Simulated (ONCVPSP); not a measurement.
# Promethium: generating and testing an ONCV potential

Do these settings give a usable potential? It is generated, then checked for transferability, scattering, ghosts and hardness.

Method: ONCVPSP 4.0.1, LDA (Perdew-Zunger), scalar-relativistic.

## (1) Settings

Typed settings, in words:

| Quantity | Value |
| --- | --- |
| element | promethium (Pm, Z = 61) |
| type | optimised norm-conserving Vanderbilt (ONCV) |
| frozen core | [Kr] 4d10 4f4 |
| valence charge | 11 |
| reference configuration | 5s2 5p6 5d1 6s1.5 6p0.5 |
| partial waves | 5s+6s: rc 2.45 bohr, ncon 4, nbas 8, qcut 5.3 1/bohr, 2 projectors; 5p+6p: rc 2.35 bohr, ncon 5, nbas 8, qcut 5.6 1/bohr, 3 projectors, debl 1 Ha; 5d: rc 3.35 bohr, ncon 3, nbas 7, qcut 4.7 1/bohr, 2 projectors, debl 0.4 Ha |
| local potential | polynomial inside 1.80 bohr (lpopt 5, dvloc0 0 Ha) |
| core correction | not asked for |

An earlier all-electron run gives the scale for the radii.

All-electron outer shells of the reference configuration (LDA (Perdew-Zunger), scalar-relativistic, ld1.x):

```json
{"shell": "4d", "level (eV)": "-129.83", "outermost node (bohr)": "0.29", "outermost maximum (bohr)": "0.60"}
{"shell": "5s", "level (eV)": "-45.96", "outermost node (bohr)": "0.70", "outermost maximum (bohr)": "1.27"}
{"shell": "5p", "level (eV)": "-26.05", "outermost node (bohr)": "0.75", "outermost maximum (bohr)": "1.44"}
{"shell": "4f", "level (eV)": "-8.32", "outermost node (bohr)": "–", "outermost maximum (bohr)": "0.62"}
{"shell": "6s", "level (eV)": "-4.45", "outermost node (bohr)": "1.70", "outermost maximum (bohr)": "3.45"}
{"shell": "5d", "level (eV)": "-3.49", "outermost node (bohr)": "0.85", "outermost maximum (bohr)": "2.04"}
{"shell": "6p", "level (eV)": "-1.70", "outermost node (bohr)": "2.02", "outermost maximum (bohr)": "4.66"}
```

## (2) The generation run

Input file Pm.dat:

```
# ATOM AND REFERENCE CONFIGURATION
# atsym  z   nc   nv     iexc    psfile
  Pm 61.00   10    5        3      upf
#
#   n    l    f
    1    0    2.00
    2    0    2.00
    2    1    6.00
    3    0    2.00
    3    1    6.00
    3    2   10.00
    4    0    2.00
    4    1    6.00
    4    2   10.00
    4    3    4.00
    5    0    2.00
    5    1    6.00
    5    2    1.00
    6    0    1.50
    6    1    0.50
#
# PSEUDOPOTENTIAL AND OPTIMIZATION
# lmax
    2
#
#   l,   rc,      ep,       ncon, nbas, qcut
    0    2.45    0.00    4    8    5.30
    1    2.35    0.00    5    8    5.60
    2    3.35    0.00    3    7    4.70
#
# LOCAL POTENTIAL
# lloc, lpopt,  rc(5),   dvloc0
    4    5    1.80    0.00
#
# VANDERBILT-KLEINMAN-BYLANDER PROJECTORs
# l, nproj, debl
    0    2    0.30
    1    3    1.00
    2    2    0.40
#
# MODEL CORE CHARGE
# icmod, fcfact, rcfact
    0    0.00    0.00
#
# LOG DERIVATIVE ANALYSIS
# epsh1, epsh2, depsh
   -3.00    5.00    0.02
#
# OUTPUT GRID
# rlmax, drl
    6.00    0.01
#
# TEST CONFIGURATIONS
# ncnf
    4
# nvcnf
#   n    l    f
    5
    5    0    2.00
    5    1    6.00
    5    2    1.00
    6    0    2.00
    6    1    0.00
#
    5
    5    0    2.00
    5    1    6.00
    5    2    1.00
    6    0    1.00
    6    1    0.00
#
    5
    5    0    2.00
    5    1    6.00
    5    2    1.00
    6    0    0.00
    6    1    0.00
#
    5
    5    0    2.00
    5    1    6.00
    5    2    1.00
    6    0    0.00
    6    1    2.00
#
```

Launch:

```console
$ oncvpsp.x < Pm.dat > Pm.out
```

What the program wrote to Pm.out (without the consistency checks and plot data):

```text
ONCVPSP  (Optimized Norm-Conservinng Vanderbilt PSeudopotential)
scalar-relativistic version 4.0.1

#   n    l    f        energy (Ha)
    1    0    2.00    -1.6532385E+03
    2    0    2.00    -2.6906094E+02
    2    1    6.00    -2.4041379E+02
    3    0    2.00    -5.8893989E+01
    3    1    6.00    -4.9898925E+01
    3    2   10.00    -3.7538881E+01
    4    0    2.00    -1.1913240E+01
    4    1    6.00    -8.9537998E+00
    4    2   10.00    -4.7711852E+00
    4    3    4.00    -3.0565251E-01
    5    0    2.00    -1.6891522E+00
    5    1    6.00    -9.5722197E-01
    5    2    1.00    -1.2818289E-01
    6    0    1.50    -1.6346206E-01
    6    1    0.50    -6.2635452E-02

Reference configufation results
  iterations    29
  all-electron total energy (Ha)   -1.00133769D+04

Begin loop to  construct optimized pseudo wave functions
and semi-local pseudopoentials for all angular momenta

Calculating optimized projector #   1

 for l=   0

    Fraction of norm inside rc  0.971383
    Optimizing pswf for qcut=   5.30 a_B^-1,  ecut=  14.07 Ha
    Residual kinetic energy error=  5.65D-07 Ha

    Energy error per electron        Cutoff
         Ha          eV             Ha
         0.01000     0.27211        5.90
         0.00100     0.02721        8.77
         0.00010     0.00272       10.75
         0.00001     0.00027       12.36

Calculating optimized projector #   2

 for l=   0

    Fraction of norm inside rc  0.093184
    Optimizing pswf for qcut=   5.30 a_B^-1,  ecut=  14.07 Ha
    Residual kinetic energy error=  1.41D-06 Ha

    Energy error per electron        Cutoff
         Ha          eV             Ha
         0.01000     0.27211        2.88
         0.00100     0.02721        8.31
         0.00010     0.00272       10.73
         0.00001     0.00027       12.70

   Wellstate for l =  1  n =  7
     eigenvalue =   0.9374
     asymptotic potential =   1.4374
     half-point radius =  5.0531

Calculating optimized projector #   1

 for l=   1

    Fraction of norm inside rc  0.885405
    Optimizing pswf for qcut=   5.60 a_B^-1,  ecut=  15.70 Ha
    Residual kinetic energy error=  3.60D-05 Ha

    Energy error per electron        Cutoff
         Ha          eV             Ha
         0.01000     0.27211        4.79
         0.00100     0.02721       11.27
         0.00010     0.00272       14.31
         0.00001     0.00027       30.45

Calculating optimized projector #   2

 for l=   1

    Fraction of norm inside rc  0.031532
    Optimizing pswf for qcut=   5.60 a_B^-1,  ecut=  15.70 Ha
    Residual kinetic energy error=  6.81D-06 Ha

    Energy error per electron        Cutoff
         Ha          eV             Ha
         0.01000     0.27211        3.13
         0.00100     0.02721        5.41
         0.00010     0.00272       12.19
         0.00001     0.00027       15.29

Calculating optimized projector #   3

 for l=   1

    Fraction of norm inside rc  0.121029
    Optimizing pswf for qcut=   5.60 a_B^-1,  ecut=  15.70 Ha
    Residual kinetic energy error=  8.33D-05 Ha

    Energy error per electron        Cutoff
         Ha          eV             Ha
         0.01000     0.27211        4.85
         0.00100     0.02721       12.06
         0.00010     0.00272       15.54
         0.00001     0.00027       24.18

   Wellstate for l =  2  n =  6
     eigenvalue =   0.2718
     asymptotic potential =   0.7718
     half-point radius =  6.5810

Calculating optimized projector #   1

 for l=   2

    Fraction of norm inside rc  0.729087
    Optimizing pswf for qcut=   4.70 a_B^-1,  ecut=  11.04 Ha
    Residual kinetic energy error=  3.57D-08 Ha

    Energy error per electron        Cutoff
         Ha          eV             Ha
         0.01000     0.27211        4.76
         0.00100     0.02721        6.44
         0.00010     0.00272        7.87
         0.00001     0.00027        8.85

Calculating optimized projector #   2

 for l=   2

    Fraction of norm inside rc  0.206956
    Optimizing pswf for qcut=   4.70 a_B^-1,  ecut=  11.04 Ha
    Residual kinetic energy error=  7.60D-08 Ha

    Energy error per electron        Cutoff
         Ha          eV             Ha
         0.01000     0.27211        4.79
         0.00100     0.02721        6.55
         0.00010     0.00272        8.06
         0.00001     0.00027        9.10

Construct Vanderbilt / Kleinmman-Bylander projectors

B matrix Hermiticity error, ll=   0
   1   2    1.2055E-04

  Orthonormal projector coefficients  5.2447E+00  8.7031E-01

B matrix Hermiticity error, ll=   1
   1   2    4.2919E-05
   1   3   -1.6675E-04
   2   3    2.4513E-05

  Orthonormal projector coefficients  6.9738E+00  1.9524E+00  3.5112E-01

B matrix Hermiticity error, ll=   2
   1   2    2.1002E-05

  Orthonormal projector coefficients  1.5037E+00 -5.5901E-01

Pseudoatom total energy  -34.869209

Diagnostic tests using Vanderbilt-Kleinman-Bylander pseudopotentials
  1 or more projectors used as specified by nproj input data

   l    rcore       rmatch      e in        delta e   norm test  slope test

   0   2.4557465   2.5303082  -1.6891522   0.0000008   1.0001225   1.0001136
   0   2.4557465   2.5303082  -0.1634621   0.0000009   1.0000202   1.0000164

   1   2.3550366   2.4265406  -0.9572220  -0.0000003   1.0000924   1.0000966
   1   2.3550366   2.4265406  -0.0626355   0.0000010   1.0000283   1.0000245
   1   2.3550366   2.4265406   0.9373646   0.0000175   1.0001844   1.0001844

   2   3.3518033   3.4535713  -0.1281829  -0.0000020   1.0000326   1.0000226
   2   3.3518033   3.4535713   0.2718171   0.0000005   1.0000871   1.0000871

 Testing for bound ghosts
   n   l    E NL Schr. Eq   E Basis Diag.   E Cutoff

   1   0       -1.689151       -1.689151     43.96
   2   0       -0.163461       -0.149401     43.96

   2   1       -0.957222       -0.957219     71.48
   3   1       -0.062634       -0.003701     71.48

   3   2       -0.128185       -0.127938     22.99

 Testing for highly-localized positive-energy ghosts
       l    <radius>/rc     E Basis Diag.   E Cutoff

       0        0.797010        3.644500     43.96  WARNING - GHOST(+)

Test configuration 0

   n   l     f        eae           eps        diff
   1   0  2.0000-1653.23854820
   2   0  2.0000 -269.06094089
   2   1  6.0000 -240.41378600
   3   0  2.0000  -58.89398901
   3   1  6.0000  -49.89892489
   3   2 10.0000  -37.53888087
   4   0  2.0000  -11.91324008
   4   1  6.0000   -8.95379985
   4   2 10.0000   -4.77118515
   4   3  4.0000   -0.30565251
   5   0  2.0000   -1.68915221   -1.68915140    8.13D-07
   5   1  6.0000   -0.95722197   -0.95722232   -3.47D-07
   5   2  1.0000   -0.12818289   -0.12818489   -2.00D-06
   6   0  1.5000   -0.16346206   -0.16346115    9.15D-07
   6   1  0.5000   -0.06263545   -0.06263449    9.63D-07

    Total energies and differences
      AE_ref= -1.00133769D+04  AE_tst= -1.00133769D+04  dif=  0.00D+00
      PS_ref= -3.48692088D+01  PS_tst= -3.48692088D+01  dif=  4.26D-14
      PSP excitation error= -4.26D-14

Test configuration 1

   n   l     f        eae           eps        diff
   1   0  2.0000-1653.21535033
   2   0  2.0000 -269.03792261
   2   1  6.0000 -240.39077410
   3   0  2.0000  -58.87100190
   3   1  6.0000  -49.87593949
   3   2 10.0000  -37.51589583
   4   0  2.0000  -11.89019960
   4   1  6.0000   -8.93075298
   4   2 10.0000   -4.74813463
   4   3  4.0000   -0.28268002
   5   0  2.0000   -1.66608545   -1.66548445    6.01D-04
   5   1  6.0000   -0.93445375   -0.93409766    3.56D-04
   5   2  1.0000   -0.10957381   -0.10954279    3.10D-05
   6   0  2.0000   -0.14986191   -0.14985776    4.15D-06

    Total energies and differences
      AE_ref= -1.00133769D+04  AE_tst= -1.00134266D+04  dif= -4.97D-02
      PS_ref= -3.48692088D+01  PS_tst= -3.49189570D+01  dif= -4.97D-02
      PSP excitation error=  7.62D-06

Test configuration 2

   n   l     f        eae           eps        diff
   1   0  2.0000-1653.44547729
   2   0  2.0000 -269.26702009
   2   1  6.0000 -240.61993823
   3   0  2.0000  -59.09977392
   3   1  6.0000  -50.10471851
   3   2 10.0000  -37.74466720
   4   0  2.0000  -12.11901566
   4   1  6.0000   -9.15958710
   4   2 10.0000   -4.97696241
   4   3  4.0000   -0.51117765
   5   0  2.0000   -1.89463520   -1.89586563   -1.23D-03
   5   1  6.0000   -1.16221710   -1.16299851   -7.81D-04
   5   2  1.0000   -0.32214591   -0.32232128   -1.75D-04
   6   0  1.0000   -0.33661779   -0.33658484    3.29D-05

    Total energies and differences
      AE_ref= -1.00133769D+04  AE_tst= -1.00131853D+04  dif=  1.92D-01
      PS_ref= -3.48692088D+01  PS_tst= -3.46776182D+01  dif=  1.92D-01
      PSP excitation error= -3.01D-05

Test configuration 3

   n   l     f        eae           eps        diff
   1   0  2.0000-1653.71329489
   2   0  2.0000 -269.53326155
   2   1  6.0000 -240.88628727
   3   0  2.0000  -59.36526058
   3   1  6.0000  -50.37021896
   3   2 10.0000  -38.01019448
   4   0  2.0000  -12.38449470
   4   1  6.0000   -9.42509889
   4   2 10.0000   -5.24247232
   4   3  4.0000   -0.77590929
   5   0  2.0000   -2.15912915   -2.16350672   -4.38D-03
   5   1  6.0000   -1.42465267   -1.42740778   -2.76D-03
   5   2  1.0000   -0.56247586   -0.56296612   -4.90D-04

    Total energies and differences
      AE_ref= -1.00133769D+04  AE_tst= -1.00127489D+04  dif=  6.28D-01
      PS_ref= -3.48692088D+01  PS_tst= -3.42412824D+01  dif=  6.28D-01
      PSP excitation error= -5.72D-06

Test configuration 4

   n   l     f        eae           eps        diff
   1   0  2.0000-1653.30264808
   2   0  2.0000 -269.12455093
   2   1  6.0000 -240.47736138
   3   0  2.0000  -58.95751134
   3   1  6.0000  -49.96243998
   3   2 10.0000  -37.60240014
   4   0  2.0000  -11.97694157
   4   1  6.0000   -9.01752175
   4   2 10.0000   -4.83492091
   4   3  4.0000   -0.36910492
   5   0  2.0000   -1.75284636   -1.75478820   -1.94D-03
   5   1  6.0000   -1.01980630   -1.02095796   -1.15D-03
   5   2  1.0000   -0.17847639   -0.17857040   -9.40D-05
   6   1  2.0000   -0.08878450   -0.08879803   -1.35D-05

    Total energies and differences
      AE_ref= -1.00133769D+04  AE_tst= -1.00132190D+04  dif=  1.58D-01
      PS_ref= -3.48692088D+01  PS_tst= -3.47113934D+01  dif=  1.58D-01
      PSP excitation error= -1.00D-05
```

It took 7.7 s on 1 thread, shared host.

Partial waves on a coarse radial grid (AE all-electron, PS pseudo):

```
r (bohr)    5p AE   5p PS
   0.168   0.2965  0.0242
   0.335  -0.1567  0.0952
   0.503  -0.4680  0.2097
   0.670  -0.2031  0.3554
   0.838   0.2275  0.5155
   1.005   0.5798  0.6659
   1.172   0.7960  0.7857
   1.340   0.8914  0.8585
   1.508   0.8986  0.8757
   1.675   0.8513  0.8421
   1.842   0.7745  0.7724
   2.010   0.6845  0.6843
   2.178   0.5927  0.5927
   2.345   0.5060  0.5060
   2.512   0.4271  0.4271
   2.680   0.3570  0.3570
   2.848   0.2963  0.2963
   3.015   0.2448  0.2448
   3.182   0.2014  0.2014
   3.350   0.1649  0.1649
   3.518   0.1346  0.1346
   3.685   0.1097  0.1097
   3.852   0.0892  0.0892
   4.020   0.0723  0.0723
   4.188   0.0585  0.0585
   4.355   0.0473  0.0473
```

## (3) The configuration tests of the same run

The tests as a table, with energies relative to 5s2 5p6 5d1 6s1.5 6p0.5.

| valence configuration | charge | ΔE all-electron (eV) | error AE − PS (meV) |
| --- | --- | --- | --- |
| 5s2 5p6 5d1 6s2 6p0 | 0 | -1.354 | +0.2 |
| 5s2 5p6 5d1 6s1 6p0 | +1 | 5.213 | -0.8 |
| 5s2 5p6 5d1 6s0 6p0 | +2 | 17.087 | -0.2 |
| 5s2 5p6 5d1 6s0 6p2 | 0 | 4.294 | -0.3 |

## (4) Scattering by logarithmic derivatives

Taken from the files of the generation run. The phase is arctan(r·R′/R) of the radial function R, unwrapped, with energies in Ha. A pole is an energy at which the radial function vanishes at the test radius. The pseudo phase is shifted by a multiple of π to meet the all-electron one at the reference energy. Levels narrower than the energy grid can be missing from the poles. The last column is the largest difference on the grid between −0.5 and +0.5 Ha.

```tsv
channel	radius (bohr)	reference (Ha)	poles AE	poles PS	window around the reference with phases within 0.05 rad (Ha)	largest difference near zero (rad)
s	2.49	-0.16	-1.56, 2.62	-1.56, 2.47, 3.98	below 3.0	0.001
p	2.38	-0.06	-0.60, 4.01	-0.60, 4.00	the whole range	0.000
d	3.39	-0.13	0.08, 2.04	0.08, 2.05, 4.44	below 3.0	0.000
```

Phases (rad) along the scan:

```
E (Ha)    s AE    s PS    d AE    d PS
 -2.98   1.314   1.314   1.431   1.431
 -2.54   1.250   1.250   1.417   1.417
 -2.10   1.026   1.025   1.397   1.398
 -1.66  -1.427  -1.427   1.369   1.369
 -1.22  -1.758  -1.758   1.322   1.322
 -0.78  -1.906  -1.906   1.215   1.215
 -0.34  -2.144  -2.144   0.505   0.505
  0.10  -2.846  -2.846  -1.588  -1.588
  0.54  -3.987  -3.989  -2.057  -2.057
  0.98  -4.391  -4.394  -4.129  -4.127
  1.42  -4.544  -4.547  -4.562  -4.561
  1.86  -4.625  -4.631  -4.679  -4.678
  2.30  -4.680  -4.691  -4.756  -4.755
  2.74  -4.724  -4.749  -4.857  -4.861
  3.18  -4.765  -4.866  -5.239  -5.445
  3.62  -4.812  -7.662  -7.444  -7.614
  4.06  -4.877  -7.870  -7.715  -7.787
  4.50  -4.995  -7.942  -7.791  -7.864
  4.94  -5.349  -8.025  -7.834  -7.957
```

## (5) Convergence and ghost test

Read off the output, the cutoffs (Ha) at which the residual kinetic energy of the hardest occupied pseudo-wave falls to 1 and 0.1 mHa per electron: 11 Ha and 14 Ha.

The program's own ghost test: no bound ghost flagged; GHOST(+) flagged for s at 99.2 eV.

Cutoff (Ha) at which the first wave of each channel reaches a given error (Ha per electron):

```
  error     s     p    d
1.0e-02   5.9   4.8  4.8
3.2e-03   7.5   9.0  5.6
1.0e-03   8.8  11.3  6.4
3.2e-04   9.9  12.9  7.1
1.0e-04  10.7  14.3  7.9
3.2e-05  11.5  17.1  8.4
1.0e-05  12.4  30.5  8.8
```

## (6) Results

```
                                                quantity                              value
  cutoffs for 1 and 0.1 mHa per electron, occupied waves                    11 Ha and 14 Ha
                                            bound ghosts                         none found
                                          GHOST(+) flags                         s at 99 eV
                            largest test error (AE − PS)  -0.8 meV, for 5s2 5p6 5d1 6s1 6p0
largest phase difference near zero energy, channels read                          0.001 rad
```

In words: The worst unpolarised test, 5s2 5p6 5d1 6s1 6p0, is off by 0.8 meV on 5.2 eV; by total energies transferability rates as very good. By its cutoff, 11 Ha for the looser tolerance, it is soft on the atom at that tolerance. At the looser tolerance the 5p wave is the slowest; 5s needs 9 Ha. No bound ghost shows below the valence levels. Near zero energy the phases of the channels with partial waves agree within 0.001 rad. The program also flags highly localised states, GHOST(+) (s). 
